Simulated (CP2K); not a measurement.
# PM6 run of C2H7NSi (SMILES NC1C[SiH2]1)

Aim: the vertical ionisation energy of C2H7NSi at PM6, from 2 runs. 

Program for the calculation: CP2K 2026.2.

3 further runs of the same task are left out: 2 that didn't finish, 1 set aside as unsound or not needed.

## Step 1: The system as given

The species is C2H7NSi (11 atoms), meant as a singlet with charge 0. As SMILES, `NC1C[SiH2]1`. The shape is that of a PBE0-D4/def2-TZVP optimisation. This is one conformer, not always the lowest.

Bond lengths: N1–C2 1.437 Å, C2–C3 1.539 Å, C2–Si4 1.862 Å, C3–Si4 1.848 Å, N1–H5 1.011 Å, N1–H6 1.014 Å, C2–H7 1.094 Å, C3–H8 1.085 Å, C3–H9 1.086 Å, Si4–H10 1.479 Å, Si4–H11 1.476 Å. Some angles: N1–C2–C3 114.5°, N1–C2–Si4 118.4°, C3–C2–Si4 65.0°, C2–C3–Si4 65.9°, C2–Si4–C3 49.0°, N1–C2–H7 118.0°, C3–C2–H7 113.0°, Si4–C2–H7 116.4°, C2–N1–H5 111.6°, C2–N1–H6 111.3°.

## Step 2: A single-point energy at PM6

Input file run.inp:

```
&GLOBAL
 PROJECT_NAME run
 RUN_TYPE ENERGY
 PRINT_LEVEL MEDIUM
&END GLOBAL

&FORCE_EVAL
 METHOD Quickstep
 &DFT
  &QS
   METHOD PM6
   EPS_DEFAULT 1.0E-10
   &SE
    &COULOMB
     CUTOFF [angstrom] 50
     RC_RANGE [angstrom] 0
    &END COULOMB
    &EXCHANGE
     CUTOFF [angstrom] 50
     RC_RANGE [angstrom] 0
    &END EXCHANGE
   &END SE
  &END QS
  &POISSON
   PERIODIC NONE
   POISSON_SOLVER ANALYTIC
  &END POISSON
  &SCF
   SCF_GUESS ATOMIC
   EPS_SCF 1.0E-06
   MAX_SCF 40
   &OT
    MINIMIZER DIIS
    PRECONDITIONER FULL_ALL
   &END OT
   &OUTER_SCF
    EPS_SCF 1.0E-06
    MAX_SCF 10
   &END OUTER_SCF
  &END SCF
  &PRINT
   &MOMENTS
    PERIODIC F
    REFERENCE COM
    MAX_MOMENT 1
   &END MOMENTS
   &MO_CUBES
    NLUMO 1
    NHOMO -1
    WRITE_CUBE F
   &END MO_CUBES
   &HIRSHFELD OFF
   &END HIRSHFELD
  &END PRINT
 &END DFT
 &SUBSYS
  &CELL
   ABC 12.1 11.3 11.3
   PERIODIC NONE
  &END CELL
  &COORD
   UNIT bohr
   N     -2.5269418     1.5611028    -0.5937519
   C      0.0908958     1.1100251    -0.0285349
   C      0.5595479    -0.9820907     1.9373472
   Si     1.5968186    -1.8063892    -1.2946514
   H     -2.7408588     2.4345342    -2.2790097
   H     -3.3523741     2.6484512     0.7511661
   H      1.3254539     2.7480397     0.2241215
   H      1.9371583    -0.5890276     3.4039637
   H     -1.1487645    -1.8840569     2.6278531
   H      4.3250162    -1.7761536    -1.9001196
   H      0.0572587    -3.5717713    -2.8096448
  &END COORD
  &TOPOLOGY
   &CENTER_COORDINATES
   &END CENTER_COORDINATES
  &END TOPOLOGY
 &END SUBSYS
&END FORCE_EVAL
```

On the command line:

```bash
$ OMP_NUM_THREADS=1 cp2k.psmp -i run.inp > run.out 2>&1
```

Log:

```text
CP2K| version string:                                       CP2K version 2026.2
[...]
 GLOBAL| Method name                                                        CP2K
[...]
 GLOBAL| Run type                                                         ENERGY
[...]
                             - Atoms:                                         11
[...]
                             - Spherical basis functions:                     28
[...]
 Number of electrons:                                                         24
[...]
     1 OT DIIS     0.15E+00    0.0     0.32418906       -16.7005541476 -1.67E+01
[...]
     8 OT DIIS     0.15E+00    0.0     0.00000030       -21.7289847445 -1.07E-10
  *** SCF run converged in     8 steps ***
  Core-core repulsion energy [eV]:                           1478.28581357443136
  Core Hamiltonian energy [eV]:                              -936.65496642979713
  Two-electron integral energy [eV]:                        -2265.81318368346865
  Electronic energy [eV]:                                   -2069.56155827153179
  Total energy [eV]:                                         -591.27574469710021
  Atomic reference energy [eV]:                               592.74843331010720
  Heat of formation [kcal/mol]:                                33.96100889246311
[...]
 SE_DIPOLE| Moment [Debye]         -1.47025735      -0.43301963       0.95687264
 SE_DIPOLE| Derivative [a.u.]       0.00000000       0.00000000       0.00000000
 *** WARNING in qs_scf_post_se.F:140 :: Printing of MO cube files not ***
 *** implemented for Semi-Empirical method.                           ***
 ENERGY| Total FORCE_EVAL ( QS ) energy [hartree]            -21.728984744546118
[...]
```

Run time: 0.52 s. Hardware: 1 thread of Arm Neoverse V2, shared host.

## Step 3: The doublet cation at the same level

Input file gas.inp:

```
&FORCE_EVAL
    METHOD QS
    &DFT
        CHARGE 1
        MULTIPLICITY 2
        UKS T
        # Quickstep
        &QS
            METHOD PM6
            EPS_DEFAULT 1.0E-10
            &SE
                &COULOMB
                    CUTOFF [angstrom] 50
                    RC_RANGE [angstrom] 0
                &END COULOMB
                &EXCHANGE
                    CUTOFF [angstrom] 50
                    RC_RANGE [angstrom] 0
                &END EXCHANGE
            &END SE
        &END QS
        &POISSON
            PERIODIC NONE
            POISSON_SOLVER ANALYTIC
        &END POISSON
        # SCF settings
        &SCF
            SCF_GUESS ATOMIC
            EPS_SCF 1.0E-06
            MAX_SCF 40
            &OT ON
                MINIMIZER DIIS
                PRECONDITIONER FULL_ALL
            &END OT
            &OUTER_SCF
                EPS_SCF 1.0E-06
                MAX_SCF 10
            &END OUTER_SCF
        &END SCF
        # extra output
        &PRINT
            &MOMENTS
                PERIODIC F
                REFERENCE COM
                MAX_MOMENT 1
            &END MOMENTS
            &MO_CUBES
                NLUMO 1
                NHOMO -1
                WRITE_CUBE F
            &END MO_CUBES
            &HIRSHFELD OFF
            &END HIRSHFELD
        &END PRINT
    &END DFT
    # structure
    &SUBSYS
        # box in angstrom
        &CELL
            ABC [angstrom] 12.1 11.3 11.3
            PERIODIC NONE
        &END CELL
        &COORD
            UNIT bohr
            N     -2.5269418     1.5611028    -0.5937519
            C      0.0908958     1.1100251    -0.0285349
            C      0.5595479    -0.9820907     1.9373472
            Si     1.5968186    -1.8063892    -1.2946514
            H     -2.7408588     2.4345342    -2.2790097
            H     -3.3523741     2.6484512     0.7511661
            H      1.3254539     2.7480397     0.2241215
            H      1.9371583    -0.5890276     3.4039637
            H     -1.1487645    -1.8840569     2.6278531
            H      4.3250162    -1.7761536    -1.9001196
            H      0.0572587    -3.5717713    -2.8096448
        &END COORD
        &TOPOLOGY
            &CENTER_COORDINATES
            &END CENTER_COORDINATES
        &END TOPOLOGY
    &END SUBSYS
&END FORCE_EVAL

&GLOBAL
    PROJECT gas
    RUN_TYPE ENERGY
    PRINT_LEVEL MEDIUM
&END GLOBAL
```

On the command line:

```bash
$ OMP_NUM_THREADS=1 cp2k.psmp gas.inp > gas.out
```

Log:

```text
CP2K| version string:                                       CP2K version 2026.2
[...]
 GLOBAL| Method name                                                        CP2K
[...]
 GLOBAL| Run type                                                         ENERGY
[...]
                             - Atoms:                                         11
[...]
                             - Spherical basis functions:                     28
[...]
 Number of electrons:                                                         12
[...]
     1 OT DIIS     0.15E+00    0.0     0.17457915       -16.1858206552 -1.62E+01
[...]
    15 OT DIIS     0.15E+00    0.0     0.00000048       -21.4389429049 -7.22E-10
  *** SCF run converged in    15 steps ***
  Core-core repulsion energy [eV]:                           1478.28581357443136
  Core Hamiltonian energy [eV]:                              -909.13351971571626
  Two-electron integral energy [eV]:                        -2305.07119744631746
  Electronic energy [eV]:                                   -2061.66911843887510
  Total energy [eV]:                                         -583.38330486444374
  Atomic reference energy [eV]:                               592.74843331010720
  Heat of formation [kcal/mol]:                               215.96500958396587
[...]
 SE_DIPOLE| Moment [Debye]          0.62778607      -2.14636893       1.38791916
 SE_DIPOLE| Derivative [a.u.]       0.00000000       0.00000000       0.00000000
 *** WARNING in qs_scf_post_se.F:140 :: Printing of MO cube files not ***
 *** implemented for Semi-Empirical method.                           ***
 ENERGY| Total FORCE_EVAL ( QS ) energy [hartree]            -21.438942904915280
[...]
```

Wall time 0.89 s (1 thread of Arm Neoverse V2, shared host).

## Step 4: Summary of results

At PM6:

| quantity | value |
| --- | --- |
| singlet C2H7NSi: total energy | -21.72898 Eh |
| singlet C2H7NSi: dipole moment | 1.81 D |
| singlet C2H7NSi: heat of formation | 34.0 kcal/mol |
| doublet cation: total energy | -21.43894 Eh |
| doublet cation: heat of formation | 216.0 kcal/mol |
| vertical ionisation energy (to the doublet cation) | 7.892 eV |

In words: The vertical ionisation energy comes to 7.89 eV (762 kJ/mol).
